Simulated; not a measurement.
This script for a single point in a Gaussian basis of C₂H₃F₂NSn, SMILES [CH3][Sn]([F])([F])[C]#N with the program, Python API holds a mistake.

The script, `energy.py`:
```python
import json
import sys

import dft
import numpy as np

c2h3f2nsn = (
    dft.Crystal.molecule()
    .atom("C", [-0.5611, -1.0494, 0.8746])
    .atom("Sn", [0.4956, 0.0397, -0.6438])
    .atom("F", [2.3617, -0.3228, -0.4377])
    .atom("F", [-0.0042, -0.5383, -2.4046])
    .atom("C", [0.1601, 2.0912, -0.4675])
    .atom("N", [-0.031, 3.2508, -0.3442])
    .atom("H", [-1.6647, -0.7915, 0.7416])
    .atom("H", [-0.2414, -0.6484, 1.8597])
    .atom("H", [-0.4264, -2.0776, 0.8047])
)

base = (
    c2h3f2nsn.calculation()
    .basis(gaussian="def2-SVP")
    .functional("PBE0")
    .forces()
)
try:
    rep = base.run(cores=2, threads=1).report
except dft.DftError as error:
    sys.exit(f"{type(error).__name__}: {error}")

print(f"E = {rep['free_energy_ev']:.6f} eV = {rep['free_energy_ev'] / 27.211386246:.7f} Ha")
print("converged:", rep["converged"], " doubts:", rep["published_state_doubts"] or "none")

field = rep["mean_field"]
print("<S^2> =", round(abs(field["state"]["spin_squared"]), 4), " all-electron relativity setting:", field["relativity"])
print("passes:", field["passes"])
if "symmetry" in field:
    print("occupied orbitals by irrep:", field["symmetry"]["occupied"])

symbols = [site.symbol for site in c2h3f2nsn.cartesian_sites]
print("forces (eV/A)")
for symbol, f in zip(symbols, rep["forces_ev_ang"]):
    print(f"  {symbol:2s} {f[0]:9.4f} {f[1]:9.4f} {f[2]:9.4f}")

charges = rep["charge_distribution"]
dipole = np.array(charges["dipole_moment_e_ang"]) * 4.803205
print("dipole (D): {:.3f} {:.3f} {:.3f}, length {:.3f}".format(*dipole, np.linalg.norm(dipole)))
print("atom  Mulliken   Lowdin")
for symbol, m, l in zip(symbols, charges["mulliken_charges_e"], charges["lowdin_charges_e"]):
    print(f"{symbol:4s} {m:9.3f} {l:8.3f}")
with open("c2h3f2nsn.json", "w") as handle:
    json.dump({k: rep[k] for k in ("free_energy_ev", "reference_energy_ev", "n_occupied", "n_virtual")}, handle, indent=1)
```

```console
$ python energy.py
Traceback (most recent call last):
  File "energy.py", line 27, in <module>
    rep = base.run(cores=2, threads=1).report
          ~~~~~~~~^^^^^^^^^^^^^^^^^^^^
TypeError: Calculation.run() got an unexpected keyword argument 'cores'
$ echo $?
1
```

What is wrong, and how is it mended?

The fault: run() has no such keyword. The correction:

```diff
--- before
+++ after
@@ -26,3 +26,3 @@
 try:
-    rep = base.run(cores=2, threads=1).report
+    rep = base.run(threads=1).report
 except dft.DftError as error:
```

The mended script runs so:

```console
$ python energy.py
E = -14862.124723 eV = -546.1730097 Ha
converged: True  doubts: none
<S^2> = 0.0  all-electron relativity setting: none
passes: {'evaluations': 16, 'products': 13}
occupied orbitals by irrep: [{'A': 31}, {'A': 31}]
forces (eV/A)
  C    -1.5139    3.1569    0.0746
  Sn   -0.6576   -0.8996    0.8475
  F     0.3701    0.0933   -0.1773
  F     0.0967    0.1006   -0.1492
  C    -0.2886    2.9842    0.0527
  N     0.3760   -2.5597   -0.2255
  H     1.1966   -0.3414    0.1369
  H    -0.0160   -0.2317   -0.3624
  H     0.4367   -2.3026   -0.1972
dipole (D): -1.779 -2.510 2.374, length 3.886
atom  Mulliken   Lowdin
C       -0.355   -0.068
Sn       1.118    0.417
F       -0.416   -0.136
F       -0.414   -0.137
C       -0.260   -0.310
N       -0.002    0.135
H        0.113    0.053
H        0.114    0.042
H        0.103    0.006
```

`c2h3f2nsn.json`, as written:
```json
{
 "free_energy_ev": -14862.124723329374,
 "reference_energy_ev": -14862.124723329374,
 "n_occupied": [
  31,
  31
 ],
 "n_virtual": [
  80,
  80
 ]
}
```

What to keep in mind:
- Total energies depend on the basis set; only differences at equal settings carry meaning.
- The geometry is a force-field or estimated start, not a minimum of this method, and the basis set is short of its limit.
- def2 sets replace the cores of elements past krypton by effective core potentials.
- The Löwdin charges here are taken after orthogonalising the functions within each atom; they differ from plain Löwdin charges, and their signs can be unphysical.
- The whole script took 5.1 s on 1 thread of Arm Neoverse V2 (shared host), peak memory 0.31 GiB.

(Lines on the test bed's own set-up are left out of the output.)
